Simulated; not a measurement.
# MgHgF3: what a guessed cell relaxes into, part 2 of 2

Where does this trial cell of MgHgF3 go when cell and atoms are let free?

DFT PBE, scalar-relativistic, plane waves, PAW. The steps go on from the part before.

**4. Final relaxation**

The end of the coarse run is made exact in the group found at a tolerance of 0.06 Å and reduced to its primitive cell.

File input.yaml:

```yaml
crystal:
  lattice:
    - [4.5572589683, 0.0, 0.0]
    - [0.0, 4.5572589683, 0.0]
    - [0.0, 0.0, 4.5572589683]
  atoms:
    - { symbol: Mg, position: [0.5, 0.5, 0.5] }
    - { symbol: Hg, position: [0.0, 0.0, 0.0] }
    - { symbol: F, position: [0.0, 0.0, 0.5] }
    - { symbol: F, position: [0.5, 0.0, 0.0] }
    - { symbol: F, position: [0.0, 0.5, 0.0] }
basis:
  ecutwfc: 420
kpoints:
  mp_grid: { grid: [8, 8, 8] }
hamiltonian:
  xc: pbe
scf:
  occupations: { method: gaussian, width: 0.1 }
output:
  forces: true
  stress: true
  eigenvalues: true
  write_density: true
  write_potential: true
  elf: true
  volumetric_format: npy
relax:
  adjacent_minimum: "off"
  f_tol: 0.01
  max_steps: 80
  cell: { stress_tol: 0.05 }
```

Command:

```
$ dft run input.yaml --threads 1 --pin off --max-ram 2048MiB --backend cpu --events-out ev --progress --plain --runs-dir out
```

The program printed (excerpt; [...] marks lines left out):

```text
Warning: RAYON_NUM_THREADS=1 ignored (pool sized by the plan → 1); use --threads N
[...]
Pseudopotentials: kind: paw
Pseudopotential: Mg, paw, valence charge 10, recommended cutoff 420 eV (normal), Mg.paw
Pseudopotential: Hg, paw, valence charge 20, recommended cutoff 420 eV (normal), Hg.paw
Pseudopotential: F, paw, valence charge 7, recommended cutoff 420 eV (normal), F.paw
Functional definition: PBE
[...]
Crystal: 5 atoms, lattice volume = 94.648 Å³
Basis set: ecut = 420 eV, 1839 PW (Γ), exchange–correlation on 64×64×64 points (8 copies of the dense FFT grid, shifted against one another)
Bands: 31, of which v1, the nominal top of the filled ones, is band 26 counted from 1 (25 counted from 0)
Symmetry: 48 space group operations
Space group: Pm-3m (ITA 221), of the structure as read, at distance tolerance 4.6e-5 Å
k-points: 35 of 512
[...]
        0.000000      -0.001452      -0.000000
        0.000000      -0.000000      -0.001452
  P = ⅓ Tr σ = -0.0015 GPa (-0.015 kbar)
--- Band table (eV; the first three rows and the last of 35) ---
[...]
--- Relaxed structure (2 steps of the walk, 2 accepted, 1 SCFs on fresh bases) ---
  F+E_penalty+E_count = -18160.61514845 eV   max|allowed force component| = 8.211e-30 eV/Å   (the final SCF, on the basis selected at the relaxed cell)
  cell:  # Å, volume = 94.8424 Å³
    - [4.560377805625289, 1.6049416203226965e-35, -4.012354050806741e-36]
    - [1.6049416203226965e-35, 4.560377805625289, 4.012354050806741e-36]
    - [-4.012354050806741e-36, 4.012354050806741e-36, 4.560377805625289]
  atoms:
    - { symbol: Mg, position: [0.5, 0.5, 0.5] }
    - { symbol: Hg, position: [-7.703775051795093e-38, 4.814859407371932e-38, 1.6508089396703772e-38] }
    - { symbol: F, position: [1.43070108104766e-37, -1.8571600571291742e-37, 0.5] }
    - { symbol: F, position: [0.5, 6.19053352376392e-38, -1.7883763513095818e-38] }
    - { symbol: F, position: [8.804314344908692e-38, 0.5, 2.338645997866373e-38] }
```

It took 18 s on 1 thread of Arm Neoverse V1, shared host; peak memory 0.39 GiB.

Relaxation path:

```
step  energy from step 1 (eV/cell)  largest force component (eV/Å)  pressure (GPa)  volume (Å³)
   1                        0.0000                          0.0000            0.11        94.65
   2                        0.0004                          0.0000           -0.01        94.84
   3                       -0.0001                          0.0000            0.00        94.84
```

Step 1 is the start. Step 3 repeats the geometry before it on a plane-wave basis chosen anew for that cell, so its energy need not be comparable with the rows above.

|  | before | after | change |
| --- | --- | --- | --- |
| a (Å) | 4.557 | 4.560 | +0.1 % |
| b (Å) | 4.557 | 4.560 | +0.1 % |
| c (Å) | 4.557 | 4.560 | +0.1 % |
| volume (Å³/atom) | 18.93 | 18.97 | +0.2 % |
| shortest distance (Å) | 2.279 | 2.280 | +0.1 % |
| space group (0.01 Å) | Pm-3m | Pm-3m | same |

Forces and stress were held to the start's 48 operations: a distortion of lower symmetry was not tested.

Density in a lattice plane of the grid's cell (edges 4.56 and 4.56 Å, at 0.000 of the third edge), which holds Hg and F.

Values in e/Å³, 12 rows by 12 columns:
```
11.11  7.25  1.89  0.38  0.60  3.02  6.23  3.02  0.60  0.38  1.89  7.25
 3.09  1.89  0.55  0.18  0.21  0.55  0.88  0.55  0.21  0.18  0.55  1.89
 0.52  0.38  0.18  0.08  0.07  0.10  0.13  0.10  0.07  0.08  0.18  0.38
 0.97  0.60  0.21  0.07  0.03  0.03  0.03  0.03  0.03  0.07  0.21  0.60
 6.46  3.02  0.55  0.10  0.03  0.02  0.02  0.02  0.03  0.10  0.55  3.02
13.23  6.23  0.88  0.13  0.03  0.02  0.02  0.02  0.03  0.13  0.88  6.23
 6.46  3.02  0.55  0.10  0.03  0.02  0.02  0.02  0.03  0.10  0.55  3.02
 0.97  0.60  0.21  0.07  0.03  0.03  0.03  0.03  0.03  0.07  0.21  0.60
 0.52  0.38  0.18  0.08  0.07  0.10  0.13  0.10  0.07  0.08  0.18  0.38
 3.09  1.89  0.55  0.18  0.21  0.55  0.88  0.55  0.21  0.18  0.55  1.89
11.11  7.25  1.89  0.38  0.60  3.02  6.23  3.02  0.60  0.38  1.89  7.25
17.22 11.11  3.09  0.52  0.97  6.46 13.23  6.46  0.97  0.52  3.09 11.11
```
Columns run along the first of these edges and rows up along the second, over one cell in 12 and 12 even steps from the bottom left corner. Atoms in the plane (fractional): Hg at (1.00, 0.00), F at (0.00, 0.50), F at (0.50, 1.00).

ELF in the same plane.

Ten even steps from '0' (0.02) to '9' (0.82):
```
876653126998789962135667
666542115899999851124566
655432113689998631123455
433221001357775310012233
111110000123332100001111
322110000001110000001122
887531000000000000013578
999974200000000000247999
789986310000000001368998
579997310000000001379997
789986310000000001368998
999974200000000000247999
887531000000000000013578
322110000001110000001122
111110000123332100001111
433221001357775310012233
655432113689998631123455
666542115899999851124566
876653126998789962135667
987653126986568962135678
```
Columns run along the first of these edges and rows up along the second, over one cell in 24 and 20 even steps from the bottom left corner. Atoms in the plane (fractional): Hg at (1.00, 0.00), F at (0.00, 0.50), F at (0.50, 1.00).

Both are smooth fields of the valence electrons: close to the nuclei they are not physical.

Outside the cores ELF peaks at 0.82 in the shell around F, 0.6 Å from F; 0.82 beside F, off the lines to its neighbours, 0.6 Å from F.

**5. Outcome**

The summary covers parts 1 to 2. Changes of volume or cell count from the first structure of part 1.

| quantity | value |
| --- | --- |
| symmetry at the end (tolerance 0.05 Å) | space group Pm-3m (No. 221) |
| conventional cell | a = 4.560 Å, b = 4.560 Å, c = 4.560 Å, α = 90.00°, β = 90.00°, γ = 90.00° |
| volume | 18.97 Å³/atom |
| energy over the elements (uncorrected; H, N, O, F and Cl as molecules) | -1.32 eV/atom |
| gap on the mesh | none (metal) |

What this shows: The space group Pm-3m (No. 221) is kept, and the volume per atom grows by 48.4 % from the first guess. A negative formation energy is needed for stability but isn't enough; other structures and compounds were not set against it here. No finished test with a distortion of lower symmetry is shown, so the end may be a saddle point. Spin-orbit coupling is left out for Hg. The final runs have no spin polarisation, so no magnetic state was tried and one may lie lower.
